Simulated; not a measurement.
**Ta4Al: a trial structure relaxed**

Aim: relax a trial structure of Ta4Al and see where it ends.

Method: DFT PBE, scalar-relativistic, plane waves, PAW.

**1. The system as given**

Symmetry: Im-3m, No. 229, cubic system. Conventional cell: a = 5.409 Å, b = 5.409 Å, c = 5.409 Å, α = 90.00°, β = 90.00°, γ = 90.00°. Ta (site symmetry -3m) has 2 Al at 2.34 Å as nearest neighbours. Al (site symmetry m-3m) is surrounded by 8 Ta at 2.34 Å.

Structure file:

```
CELL_PARAMETERS angstrom
-2.70469 2.70469 2.70469
2.70469 -2.70469 2.70469
2.70469 2.70469 -2.70469
ATOMIC_POSITIONS crystal
Ta 0.00000 0.00000 0.50000
Ta 0.50000 0.00000 0.00000
Ta 0.50000 0.50000 0.50000
Ta 0.00000 0.50000 0.00000
Al 0.00000 0.00000 0.00000
```

The cell is invented: species swapped into a database cell of NiHg4 (Im-3m, No. 229), with Al on the Ni sites and Ta on the Hg sites. Lengths come from tabulated atomic sizes and are only a guess.

**2. A first look at the guess**

input.yaml reads:

```yaml
crystal:
  lattice:
    - [-2.70468569, 2.70468569, 2.70468569]
    - [2.70468569, -2.70468569, 2.70468569]
    - [2.70468569, 2.70468569, -2.70468569]
  atoms:
    - { symbol: Ta, position: [0.0, 0.0, 0.5] }
    - { symbol: Ta, position: [0.5, 0.0, 0.0] }
    - { symbol: Ta, position: [0.5, 0.5, 0.5] }
    - { symbol: Ta, position: [0.0, 0.5, 0.0] }
    - { symbol: Al, position: [0.0, 0.0, 0.0] }
basis:
  ecutwfc: 420
kpoints:
  mp_grid: { grid: [4, 4, 4] }
hamiltonian:
  xc: pbe
scf:
  occupations: { method: gaussian, width: 0.1 }
  lower_state_search: "off"
output:
  forces: true
  stress: true
  eigenvalues: true
```

Launch:

```console
$ dft run input.yaml --threads 1 --pin off --max-ram 2048MiB --backend cpu --events-out ev --progress --plain --runs-dir out
```

Standard output (excerpt; [...] marks lines left out):

```text
[...]
SCF converged after 6 iterations
Free energy (F): -40257.141964 eV
[...]
E sigma→0 (E₀):  -40257.122366 eV
Entropy (-TS):   -0.039196 eV (-7.839 meV/atom)
Fermi energy:    19.075148 eV
[...]
--- Forces (eV/Å), atoms counted from 1 ---
  atom   1  Ta     0.00000000     0.00000000    -0.00000000
  atom   2  Ta     0.00000000    -0.00000000     0.00000000
  atom   3  Ta     0.00000000     0.00000000     0.00000000
  atom   4  Ta     0.00000000    -0.00000000     0.00000000
  atom   5  Al    -0.00000000     0.00000000    -0.00000000
[...]
--- Stress (GPa, compression-positive) ---
       61.189213      -0.000000       0.000000
        0.000000      61.189213       0.000000
        0.000000      -0.000000      61.189213
  P = ⅓ Tr σ = 61.1892 GPa (611.892 kbar)
--- Band table (eV; the first three rows and the last of 8) ---
[...]
```

Run time: 1.4 s. Hardware: 1 thread of Arm Neoverse V2, shared host; peak memory 0.3 GiB.

The probe gives pressure 61.2 GPa, largest force 0.00 eV/Å, gap on this mesh none (metal). A guess like this is first relaxed loosely on the coarse mesh.

**3. A loose first relaxation**

Edit input.yaml of step 2 so:

```diff
@@ -24 +24,6 @@
   eigenvalues: true
+relax:
+  adjacent_minimum: "off"
+  f_tol: 0.04
+  max_steps: 70
+  cell: { stress_tol: 0.4 }
```

Launch:

```console
$ dft run input.yaml --threads 1 --pin off --max-ram 2048MiB --backend cpu --events-out ev --progress --plain --runs-dir out
```

Standard output:

```text
Warning: RAYON_NUM_THREADS=1 ignored (pool sized by the plan → 1); use --threads N
Engine: dft, aarch64-unknown-linux-gnu
Pseudopotentials: kind: paw
Pseudopotential: Ta, paw, valence charge 13, recommended cutoff 420 eV (normal), Ta.paw
Pseudopotential: Al, paw, valence charge 3, recommended cutoff 420 eV (normal), Al.paw
Functional definition: PBE
  parameter kappa = 0.804
  parameter beta = 0.06672455060314922
  exchange = pbe_x(kappa = kappa, mu = beta*pi^2/3)
  correlation = pbe_c(beta = beta)
Crystal: 5 atoms, lattice volume = 79.143 Å³
Basis set: ecut = 420 eV, 1505 PW (Γ), exchange–correlation on 64×64×64 points (8 copies of the dense FFT grid, shifted against one another)
Bands: 33, of which v1, the nominal top of the filled ones, is band 28 counted from 1 (27 counted from 0)
Symmetry: 48 space group operations
Space group: Im-3m (ITA 229), of the structure as read, at distance tolerance 4.3e-5 Å
k-points: 8 of 64
Non-local potential: Ta, projectors of the file, l = 0: 3, l = 1: 2, l = 2: 2, l = 3: 1
Non-local potential: Al, projectors of the file, l = 0: 2, l = 1: 2, l = 2: 1
PAW form: soft (Blöchl's): semilocal exchange-correlation on the pseudo side does not see the compensation charge
PAW one-centre angular grid: Ta, 590 points (default); XC on 64 Gauss nodes
PAW one-centre angular grid: Al, 110 points (default); XC on 64 Gauss nodes
Initial density: superposition of atomic densities (neutral atoms: chi_scale 0, normalization atom), corrected by the library's trained network
Initial wavefunctions: pseudopotential atomic-orbital guess
Functional: x = pbe(κ = 0.804, μ = 0.2195149727645171), c = pbe(β = 0.06672455060314922)
SCF iter   1: F=—  HF=-40257.208023 eV  |F-HF|=—  |Δ(HF+E_count)|=         —  Δρ=1.22e-2  dr2=2.37e-1  ethr=1.77e-3  ⟨swp⟩=5.8  Hψ=1078  notcnv=0
preconditioner: auto → Kerker (q_TF=auto, 2.568 Å⁻¹)  [metal: Δε(μ)=0.039 eV  Ē_g=4.530 eV  σ=0.100 eV  W_gap=0.22  n_scr=18 (ndim 8)  ℏωp=20.0 eV  f_vac=0.000  D(μ)=8.67/eV (n_scr^D=134)]
SCF iter   2: F=—  HF=-40257.162314 eV  |F-HF|=—  |Δ(HF+E_count)|=   4.57e-2  Δρ=6.56e-3  dr2=7.10e-2  ethr=4.31e-4  ⟨swp⟩=1.4  Hψ=335  notcnv=0
SCF iter   3: F=—  HF=-40257.142407 eV  |F-HF|=—  |Δ(HF+E_count)|=   1.99e-2  Δρ=9.46e-4  dr2=1.24e-3  ethr=1.29e-4  ⟨swp⟩=2.0  Hψ=320  notcnv=0  defer=1
SCF iter   4: F=—  HF=-40257.142077 eV  |F-HF|=—  |Δ(HF+E_count)|=   3.29e-4  Δρ=2.59e-4  dr2=5.08e-5  ethr=2.25e-6  ⟨swp⟩=2.1  Hψ=375  notcnv=0  defer=1
SCF iter   5: F=—  HF=-40257.141964 eV  |F-HF|=—  |Δ(HF+E_count)|=   1.13e-4  Δρ=4.49e-5  dr2=1.30e-6  ethr=9.24e-8  ⟨swp⟩=2.1  Hψ=350  notcnv=0  defer=2
SCF iter   6: F=-40257.141964 eV  HF=-40257.141964 eV  |F-HF|=1.40e-8  |Δ(HF+E_count)|=   7.03e-9  Δρ=1.02e-5  dr2=6.48e-8  ethr=1.82e-10  ⟨swp⟩=9.5  Hψ=1249  notcnv=0
SCF 1 converged in 6 iterations: F = -40257.141964 eV  dr2 = 6.48e-8
relax step   1: F+E_penalty+E_count = -40257.14196399 eV  Δ(F+E_penalty+E_count) = +0.000e0 eV  max|allowed force component| = 5.059e-29 eV/Å  Δτ_max = 0.0000 Å  P = +61.189 GPa  Ω = 79.143 Å³  (6 SCF iters, dr2 threshold 1.00e-7 eV, accepted)
Crystal: 5 atoms, lattice volume = 91.291 Å³
Basis set: ecut = 420 eV, 1745 PW (Γ), exchange–correlation on 64×64×64 points (8 copies of the dense FFT grid, shifted against one another)
Initial density: handed on by an earlier stage of this run
Initial wavefunctions: those handed on with the density
iter 1 solved again at ethr=2.70e-4 eV; its pass at ethr=3.10e-3 eV (dr2=1.49e-1 eV) is discarded
SCF iter   1: F=—  HF=-40260.238596 eV  |F-HF|=—  |Δ(HF+E_count)|=         —  Δρ=8.86e-3  dr2=1.49e-1  ethr=2.70e-4  ⟨swp⟩=1.0  Hψ=1492  notcnv=0
preconditioner: auto → Resta (q_TF=auto, 2.507 Å⁻¹)  ε∞=22.2  [insulator: Δε(μ)=0.109 eV  Ē_g=4.050 eV  σ=0.100 eV  W_gap=0.55  n_scr=18 (ndim 8)  ℏωp=18.6 eV  f_vac=0.000  D(μ)=7.30/eV (n_scr^D=78)  ε∞_Penn≈22.2]
SCF iter   2: F=—  HF=-40260.208917 eV  |F-HF|=—  |Δ(HF+E_count)|=   2.97e-2  Δρ=5.10e-3  dr2=4.80e-2  ethr=2.70e-4  ⟨swp⟩=1.0  Hψ=264  notcnv=0
preconditioner: auto → Kerker (q_TF=auto, 2.507 Å⁻¹)  [metal: Δε(μ)=0.082 eV  Ē_g=4.048 eV  σ=0.100 eV  W_gap=0.44  n_scr=18 (ndim 8)  ℏωp=18.6 eV  f_vac=0.000  D(μ)=6.86/eV (n_scr^D=78)]
SCF iter   3: F=—  HF=-40260.194375 eV  |F-HF|=—  |Δ(HF+E_count)|=   1.45e-2  Δρ=1.01e-3  dr2=1.65e-3  ethr=8.73e-5  ⟨swp⟩=2.0  Hψ=338  notcnv=0
SCF iter   4: F=—  HF=-40260.193917 eV  |F-HF|=—  |Δ(HF+E_count)|=   4.59e-4  Δρ=2.48e-4  dr2=5.08e-5  ethr=2.99e-6  ⟨swp⟩=2.0  Hψ=341  notcnv=0
SCF iter   5: F=—  HF=-40260.193847 eV  |F-HF|=—  |Δ(HF+E_count)|=   6.97e-5  Δρ=5.82e-5  dr2=4.14e-6  ethr=9.24e-8  ⟨swp⟩=2.1  Hψ=362  notcnv=0
SCF iter   6: F=-40260.193847 eV  HF=-40260.193847 eV  |F-HF|=5.57e-9  |Δ(HF+E_count)|=   5.10e-8  Δρ=9.45e-6  dr2=5.90e-8  ethr=9.09e-10  ⟨swp⟩=7.0  Hψ=1185  notcnv=0
SCF 2 converged in 6 iterations: F = -40260.193847 eV  dr2 = 5.90e-8
relax step   2: F+E_penalty+E_count = -40260.19384700 eV  Δ(F+E_penalty+E_count) = -3.052e0 eV  max|allowed force component| = 4.239e-29 eV/Å  Δτ_max = 0.0000 Å  P = +22.941 GPa  Ω = 91.291 Å³  energy of the carried Pulay correction = -5.383e-3 eV  (6 SCF iters, dr2 threshold 5.00e-7 eV, accepted)
Crystal: 5 atoms, lattice volume = 100.519 Å³
Basis set: ecut = 420 eV, 1961 PW (Γ), exchange–correlation on 64×64×64 points (8 copies of the dense FFT grid, shifted against one another)
iter 1 solved again at ethr=1.01e-4 eV; its pass at ethr=3.10e-3 eV (dr2=5.54e-2 eV) is discarded
SCF iter   1: F=—  HF=-40260.984254 eV  |F-HF|=—  |Δ(HF+E_count)|=         —  Δρ=4.99e-3  dr2=5.34e-2  ethr=1.01e-4  ⟨swp⟩=1.4  Hψ=1330  notcnv=0
preconditioner: auto → Kerker (q_TF=auto, 2.467 Å⁻¹)  [metal: Δε(μ)=0.034 eV  Ē_g=3.736 eV  σ=0.100 eV  W_gap=0.19  n_scr=18 (ndim 8)  ℏωp=17.8 eV  f_vac=0.000  D(μ)=6.81/eV (n_scr^D=78)]
SCF iter   2: F=—  HF=-40260.974122 eV  |F-HF|=—  |Δ(HF+E_count)|=   1.01e-2  Δρ=2.99e-3  dr2=1.92e-2  ethr=9.71e-5  ⟨swp⟩=1.0  Hψ=264  notcnv=0
SCF iter   3: F=—  HF=-40260.968938 eV  |F-HF|=—  |Δ(HF+E_count)|=   5.18e-3  Δρ=5.87e-4  dr2=6.88e-4  ethr=3.49e-5  ⟨swp⟩=2.0  Hψ=339  notcnv=0
SCF iter   4: F=—  HF=-40260.968762 eV  |F-HF|=—  |Δ(HF+E_count)|=   1.76e-4  Δρ=1.43e-4  dr2=1.91e-5  ethr=1.25e-6  ⟨swp⟩=2.0  Hψ=341  notcnv=0
SCF iter   5: F=—  HF=-40260.968813 eV  |F-HF|=—  |Δ(HF+E_count)|=   5.09e-5  Δρ=3.21e-5  dr2=1.21e-6  ethr=3.48e-8  ⟨swp⟩=2.0  Hψ=316  notcnv=0
SCF iter   6: F=-40260.968813 eV  HF=-40260.968813 eV  |F-HF|=5.20e-9  |Δ(HF+E_count)|=   2.32e-7  Δρ=4.68e-6  dr2=1.62e-8  ethr=9.09e-10  ⟨swp⟩=6.8  Hψ=1071  notcnv=0
SCF 3 converged in 6 iterations: F = -40260.968813 eV  dr2 = 1.62e-8
relax step   3: F+E_penalty+E_count = -40260.96881286 eV  Δ(F+E_penalty+E_count) = -7.750e-1 eV  max|allowed force component| = 1.476e-29 eV/Å  Δτ_max = 0.0000 Å  P = +5.361 GPa  Ω = 100.519 Å³  energy of the carried Pulay correction = -8.990e-3 eV  (6 SCF iters, dr2 threshold 5.00e-7 eV, accepted)
Crystal: 5 atoms, lattice volume = 103.713 Å³
Basis set: ecut = 420 eV, 1985 PW (Γ), exchange–correlation on 64×64×64 points (8 copies of the dense FFT grid, shifted against one another)
iter 1 solved again at ethr=9.59e-6 eV; its pass at ethr=3.10e-3 eV (dr2=5.27e-3 eV) is discarded
SCF iter   1: F=—  HF=-40261.029796 eV  |F-HF|=—  |Δ(HF+E_count)|=         —  Δρ=1.52e-3  dr2=5.25e-3  ethr=9.59e-6  ⟨swp⟩=2.0  Hψ=1315  notcnv=0
preconditioner: auto → Kerker (q_TF=auto, 2.455 Å⁻¹)  [metal: Δε(μ)=0.078 eV  Ē_g=3.635 eV  σ=0.100 eV  W_gap=0.37  n_scr=18 (ndim 8)  ℏωp=17.5 eV  f_vac=0.000  D(μ)=6.14/eV (n_scr^D=54)]
SCF iter   2: F=—  HF=-40261.028788 eV  |F-HF|=—  |Δ(HF+E_count)|=   1.01e-3  Δρ=9.03e-4  dr2=1.89e-3  ethr=9.55e-6  ⟨swp⟩=1.0  Hψ=264  notcnv=0
SCF iter   3: F=—  HF=-40261.028284 eV  |F-HF|=—  |Δ(HF+E_count)|=   5.04e-4  Δρ=1.75e-4  dr2=6.69e-5  ethr=3.44e-6  ⟨swp⟩=2.0  Hψ=341  notcnv=0
SCF iter   4: F=—  HF=-40261.028354 eV  |F-HF|=—  |Δ(HF+E_count)|=   7.02e-5  Δρ=4.65e-5  dr2=1.85e-6  ethr=1.22e-7  ⟨swp⟩=2.0  Hψ=348  notcnv=0
SCF iter   5: F=-40261.028355 eV  HF=-40261.028355 eV  |F-HF|=4.76e-8  |Δ(HF+E_count)|=   4.05e-7  Δρ=1.19e-5  dr2=2.08e-7  ethr=9.09e-10  ⟨swp⟩=6.4  Hψ=1064  notcnv=0
SCF 4 converged in 5 iterations: F = -40261.028355 eV  dr2 = 2.08e-7
relax step   4: F+E_penalty+E_count = -40261.02835466 eV  Δ(F+E_penalty+E_count) = -5.954e-2 eV  max|allowed force component| = 4.123e-29 eV/Å  Δτ_max = 0.0000 Å  P = +0.841 GPa  Ω = 103.713 Å³  energy of the carried Pulay correction = -1.016e-2 eV  (5 SCF iters, dr2 threshold 5.00e-7 eV, accepted)
Crystal: 5 atoms, lattice volume = 104.364 Å³
Basis set: ecut = 420 eV, 2093 PW (Γ), exchange–correlation on 64×64×64 points (8 copies of the dense FFT grid, shifted against one another)
iter 1 solved again at ethr=3.93e-7 eV; its pass at ethr=3.10e-3 eV (dr2=2.16e-4 eV) is discarded
SCF iter   1: F=—  HF=-40261.029787 eV  |F-HF|=—  |Δ(HF+E_count)|=         —  Δρ=2.98e-4  dr2=2.09e-4  ethr=3.93e-7  ⟨swp⟩=3.0  Hψ=1371  notcnv=0
preconditioner: auto → Kerker (q_TF=auto, 2.452 Å⁻¹)  [metal: Δε(μ)=0.032 eV  Ē_g=3.617 eV  σ=0.100 eV  W_gap=0.18  n_scr=18 (ndim 8)  ℏωp=17.4 eV  f_vac=0.000  D(μ)=5.92/eV (n_scr^D=54)]
SCF iter   2: F=—  HF=-40261.029842 eV  |F-HF|=—  |Δ(HF+E_count)|=   5.47e-5  Δρ=1.77e-4  dr2=7.48e-5  ethr=3.80e-7  ⟨swp⟩=1.2  Hψ=266  notcnv=0
SCF iter   3: F=—  HF=-40261.029822 eV  |F-HF|=—  |Δ(HF+E_count)|=   1.99e-5  Δρ=3.58e-5  dr2=2.89e-6  ethr=1.36e-7  ⟨swp⟩=2.0  Hψ=339  notcnv=0
SCF iter   4: F=-40261.029821 eV  HF=-40261.029821 eV  |F-HF|=1.15e-8  |Δ(HF+E_count)|=   7.63e-7  Δρ=9.11e-6  dr2=7.94e-8  ethr=9.09e-10  ⟨swp⟩=6.2  Hψ=1088  notcnv=0
SCF 5 converged in 4 iterations: F = -40261.029821 eV  dr2 = 7.94e-8
relax step   5: F+E_penalty+E_count = -40261.02982116 eV  Δ(F+E_penalty+E_count) = -1.466e-3 eV  max|allowed force component| = 3.660e-29 eV/Å  Δτ_max = 0.0000 Å  P = -0.001 GPa  Ω = 104.364 Å³  energy of the carried Pulay correction = -1.039e-2 eV  (4 SCF iters, dr2 threshold 5.00e-7 eV, accepted)
Basis set: ecut = 420 eV, 2093 PW (Γ), exchange–correlation on 72×72×72 points (8 copies of the dense FFT grid, shifted against one another)
Initial wavefunctions: pseudopotential atomic-orbital guess (no wavefunctions were taken with the density)
iter 1 solved again at ethr=1.60e-7 eV; its pass at ethr=3.10e-3 eV (dr2=8.80e-5 eV) is discarded
SCF iter   1: F=—  HF=-40261.054228 eV  |F-HF|=—  |Δ(HF+E_count)|=         —  Δρ=8.63e-4  dr2=7.23e-5  ethr=1.60e-7  ⟨swp⟩=3.6  Hψ=1779  notcnv=0
preconditioner: auto → Kerker (q_TF=auto, 2.452 Å⁻¹)  [metal: Δε(μ)=0.036 eV  Ē_g=3.617 eV  σ=0.100 eV  W_gap=0.20  n_scr=18 (ndim 8)  ℏωp=17.4 eV  f_vac=0.000  D(μ)=5.85/eV (n_scr^D=54)]
SCF iter   2: F=—  HF=-40261.054942 eV  |F-HF|=—  |Δ(HF+E_count)|=   7.14e-4  Δρ=4.46e-4  dr2=1.99e-5  ethr=1.31e-7  ⟨swp⟩=1.0  Hψ=264  notcnv=0
SCF iter   3: F=—  HF=-40261.055176 eV  |F-HF|=—  |Δ(HF+E_count)|=   2.34e-4  Δρ=1.14e-5  dr2=7.01e-8  ethr=3.62e-8  ⟨swp⟩=3.0  Hψ=511  notcnv=0
SCF iter   4: F=—  HF=-40261.055175 eV  |F-HF|=—  |Δ(HF+E_count)|=   9.96e-7  Δρ=2.28e-6  dr2=4.26e-9  ethr=5.82e-12  ⟨swp⟩=5.8  Hψ=1061  notcnv=0
SCF iter   5: F=-40261.055175 eV  HF=-40261.055175 eV  |F-HF|=1.46e-11  |Δ(HF+E_count)|=   1.22e-9  Δρ=3.43e-7  dr2=6.80e-11  ethr=5.82e-12  ⟨swp⟩=4.0  Hψ=822  notcnv=0
SCF 6 converged in 5 iterations: F = -40261.055175 eV  dr2 = 6.80e-11
relax step   6: F+E_penalty+E_count = -40261.05517506 eV  Δ(F+E_penalty+E_count) = -2.535e-2 eV  max|allowed force component| = 3.639e-29 eV/Å  Δτ_max = 0.0000 Å  P = +0.166 GPa  Ω = 104.364 Å³  stress off target by 1.66e-1 GPa  SCF on the basis re-selected at this cell (its energy is not comparable with the rows above)  (5 SCF iters)
basis re-selected at this cell: Δ(F+E_penalty+E_count) = -2.535e-2 eV, ΔP = +0.166 GPa vs the last step (what re-selecting the basis moved, of the pressure what is left beyond the Pulay correction that the steps carried, after the strain that the cell walked since its last selection, with what the two solves' SCF thresholds leave and, on support functions, any second-order correction that the steps lacked; it is no measure of the basis error at this ecutwfc). The dense FFT grid was sized anew with the basis: this SCF ran on 36×36×36 points, the steps before it on 32×32×32, so part of this shift can come from that change (see relax.cell in the input reference). This SCF's stress stands 1.66e-1 GPa from its target on what of the cell is left free (relax.cell.stress_tol is 4.00e-1 GPa) and its largest allowed force component is 3.64e-29 eV/Å (relax.f_tol is 4.00e-2 eV/Å): within both
SCF converged after 5 iterations
Free energy (F): -40261.055175 eV
Harris-Foulkes:  -40261.055175 eV  (|F-HF|=1.46e-11)
Internal energy: -40261.025894 eV  (E = F + TS)
E sigma→0 (E₀):  -40261.040534 eV
Entropy (-TS):   -0.029282 eV (-5.856 meV/atom)
Fermi energy:    13.746432 eV
--- Per-component energies (eV) ---
  E_band       = -669.467996
  E_kinetic    = 1477.906096
  E_local      = -3074.964798  (includes V_loc(G=0)·N_el)
  E_nonlocal   = 70.909723
  E_hartree    = 1074.167423
  E_xc         = -908.182679
  E_vxc        = -837.789310  (∫ρ·V_xc dr)
  E_paw        = -34053.306551  (= ΣΔE_a)
  E_vpaw       = -453.865169  (= ΣTr[D̂ρ^β])
  E_aug_tail   = 0.000607  (compensation charges beyond the density's cutoff)
  E_ewald      = -4847.555715
  E_smearing   = -0.029282  (= −TS)
  E_closure    = 0.000000  (closes the sum)
  Σ components = -40261.055175   (vs F -40261.055175, Δ=0.00e0)
--- Forces (eV/Å), atoms counted from 1 ---
  atom   1  Ta     0.00000000    -0.00000000    -0.00000000
  atom   2  Ta     0.00000000    -0.00000000    -0.00000000
  atom   3  Ta     0.00000000    -0.00000000    -0.00000000
  atom   4  Ta     0.00000000    -0.00000000     0.00000000
  atom   5  Al    -0.00000000     0.00000000    -0.00000000
  max |Σ_I F_I| component: 1.34e-28 eV/Å
--- Stress (GPa, compression-positive) ---
        0.165722       0.000000       0.000000
        0.000000       0.165722      -0.000000
        0.000000      -0.000000       0.165722
  P = ⅓ Tr σ = 0.1657 GPa (1.657 kbar)
--- Band table (eV; the first three rows and the last of 8) ---
  k-point 0: bands = ["-54.1692", "-54.1060", "-54.1060", "-54.1060", "-20.9454", "-20.9454", "-20.9454", "-20.8676", "-20.8676", "-20.8676", "-20.3933", "-20.3933", "-20.3933", "-20.3423", "-20.2742", "-20.2742", "5.0375", "9.2446", "10.4075", "10.4075", "11.4436", "11.4436", "11.6839", "11.6839", "11.6839", "14.1516", "14.1516", "14.1516", "15.1980", "15.1980", "15.1980", "16.0521", "16.0521"]
  k-point 1: bands = ["-54.1599", "-54.1151", "-54.1060", "-54.1060", "-20.9273", "-20.9243", "-20.8551", "-20.8242", "-20.8186", "-20.7814", "-20.4767", "-20.4692", "-20.4218", "-20.3783", "-20.3617", "-20.3009", "5.6890", "9.5858", "10.5331", "10.7287", "11.1753", "11.3018", "11.7636", "11.9295", "12.1882", "13.2395", "13.5755", "13.7185", "14.5729", "15.1406", "15.1631", "15.7678", "15.8166"]
  k-point 2: bands = ["-54.1375", "-54.1374", "-54.1061", "-54.1061", "-20.9200", "-20.9164", "-20.6932", "-20.6770", "-20.6429", "-20.6368", "-20.6310", "-20.6245", "-20.5775", "-20.5667", "-20.3417", "-20.3416", "6.8212", "8.6659", "10.8463", "11.0781", "11.1957", "11.7990", "11.8479", "12.6283", "12.8751", "12.9316", "13.0778", "13.6236", "14.3222", "14.4959", "14.5213", "14.5282", "15.0075"]
  k-point 7: bands = ["-54.1372", "-54.1372", "-54.1372", "-54.0750", "-21.0652", "-20.9380", "-20.9380", "-20.8403", "-20.8403", "-20.8403", "-20.3678", "-20.3678", "-20.3678", "-20.3211", "-20.3211", "-20.3211", "8.6407", "8.6407", "8.6407", "9.1639", "11.4875", "11.4875", "11.4875", "12.1756", "12.1756", "12.1756", "13.0901", "13.0901", "14.7859", "14.7859", "14.7859", "15.4989", "15.4989"]
--- Relaxed structure (5 steps of the walk, 5 accepted, 1 SCFs on fresh bases) ---
  F+E_penalty+E_count = -40261.05517506 eV   max|allowed force component| = 3.639e-29 eV/Å   (the final SCF, on the basis selected at the relaxed cell)
  cell:  # Å, volume = 104.3644 Å³
    - [-2.965952237311363, 2.965952237311363, 2.965952237311363]
    - [2.965952237311363, -2.965952237311363, 2.965952237311363]
    - [2.965952237311363, 2.965952237311363, -2.965952237311363]
  atoms:
    - { symbol: Ta, position: [0.0, 0.0, 0.49999999999999994] }
    - { symbol: Ta, position: [0.49999999999999994, 0.0, 0.0] }
    - { symbol: Ta, position: [0.49999999999999994, 0.49999999999999994, 0.49999999999999994] }
    - { symbol: Ta, position: [0.0, 0.49999999999999994, 0.0] }
    - { symbol: Al, position: [-1.6615004669555585e-34, 4.628465586519768e-34, 3.4416795386944344e-34] }
```

Wall time 9.3 s (1 thread of Arm Neoverse V2, shared host); peak memory 0.34 GiB.

The steps of the relaxation:

```csv
step,E - E(step 1) (eV/cell),largest force component (eV/Å),pressure (GPa),volume (Å³)
1,0.0000,0.0000,61.19,79.14
2,-3.0519,0.0000,22.94,91.29
3,-3.8268,0.0000,5.36,100.52
4,-3.8864,0.0000,0.84,103.71
5,-3.8879,0.0000,0.00,104.36
6,-3.9132,0.0000,0.17,104.36
```

Step 1 is the start. Step 6 repeats the geometry before it on a plane-wave basis chosen anew for that cell, so its energy need not be comparable with the rows above.

Lengths and angles in the start's conventional setting:

|  | before | after | change |
| --- | --- | --- | --- |
| a (Å) | 5.409 | 5.932 | +9.7 % |
| b (Å) | 5.409 | 5.932 | +9.7 % |
| c (Å) | 5.409 | 5.932 | +9.7 % |
| volume (Å³/atom) | 15.83 | 20.87 | +31.9 % |
| shortest distance (Å) | 2.342 | 2.569 | +9.7 % |
| space group (0.01 Å) | Im-3m | Im-3m | same |

Forces and stress were held to the start's 48 operations: a distortion of lower symmetry was not tested.

[end of part 1 of 2]
